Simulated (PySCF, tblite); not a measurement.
**C5H6NOSe radical: geometry, infrared bands and EPR parameters**

Aim: predict the infrared bands and EPR parameters of C5H6NOSe radical (`O=CNC1=CC[CH][Se]1`).

Computed with tblite 0.8.0 and PySCF 2.14.0, with density-fitted response routines of our own, on a single molecule in the gas phase. Atoms are numbered from 0 throughout.

## Step 1: The starting structure

14 atoms, charge 0, multiplicity 2; geometry from: force field or distance geometry start.

Bonds of the start (Å): O0–C1 1.26, C1–N2 1.43, N2–C3 1.42, C3–C4 1.31, C4–C5 1.45, C5–C6 1.51, C6–Se7 1.99, Se7–C3 1.95, C1–H8 1.11, N2–H9 1.05, C4–H10 1.12, C5–H11 1.11, C5–H12 1.12, C6–H13 1.10.

## Step 2: Relaxing the molecule with GFN2-xTB

Job settings and geometry (Å):

```
{"job": {"kind": "relax", "xc": "GFN2-xTB", "basis": "xTB"}, "charge": 0, "multiplicity": 2}
O      2.547600     1.250600    -0.311400
C      2.722700     0.355800     0.558500
N      1.596500    -0.371900     1.052100
C      0.310000    -0.054800     0.535200
C     -0.580600    -0.789300    -0.089100
C     -1.820600    -0.157900    -0.489000
C     -2.281200     0.925900     0.457700
Se    -0.478100     1.713300     0.763300
H      3.743500     0.135600     0.941300
H      1.771700    -1.105500     1.776100
H     -0.357800    -1.860800    -0.319100
H     -1.802000     0.303100    -1.499600
H     -2.670100    -0.881900    -0.519900
H     -2.702400     0.537400     1.401900
```

On the command line:

```
> OMP_NUM_THREADS=1 python probes_run.py task.json out
```

The driver reads the jobs from task.json and runs them one after another.

**Question.** This job is followed by: GFN2-xTB harmonic vibrations, gas phase; UKS B3LYP, def2-TZVP-core on Se, pcH-1 on C H N O, non-relativistic, mean-field spin-orbit, GIAO. Predict these results of the whole session: strongest single infrared mode (GFN2-xTB); zero-point energy (GFN2-xTB); g(iso) (B3LYP); ⟨S²⟩; largest a(iso) (averaged by class); potential on the surface of density 0.002 e/bohr³, 1st and 99th percentile.

**Answer**, as computed:

| quantity | value |
| --- | --- |
| strongest single infrared mode (GFN2-xTB) | 1712 cm⁻¹, 444 km/mol |
| zero-point energy (GFN2-xTB) | 61.2 kcal/mol |
| g(iso) (B3LYP) | 2.00764 |
| ⟨S²⟩ | 0.756 (exact 0.75) |
| largest a(iso) (averaged by class) | 1H on H11, H12, 136.4 MHz |
| potential on the surface of density 0.002 e/bohr³, 1st and 99th percentile | -1.70 V and 2.56 V |

**Reading.** Over 96 steps the energy fell by 1.702 eV; of the close pairs, C6–Se7 changed most, 1.991 to 1.843 Å. No mode is imaginary among the 36: a minimum at this level. The strongest single mode, at 1712 cm⁻¹, moves mainly C1 and O0. Unscaled tight-binding wavenumbers are off by several per cent, some by more. Its intensities can rank the bands wrongly. Most of the unpaired spin sits on C6 (0.86 e). The isotropic g lies 5.3 ppt above the free-electron value. The hyperfine terms hold no scalar relativity, which the heavier nuclei need. These values are for one conformer; the search (at its own cheap level) found 2 more, at 0.00, 4.42 kcal/mol (those within 0.05 may be mirror or relabelled copies), and measured spectra average over such forms.

Wall-clock with 14 atoms in the input: PySCF, 3.1 min, on one thread of Arm Neoverse V2. The hosts were shared with other jobs, which can slow a run.
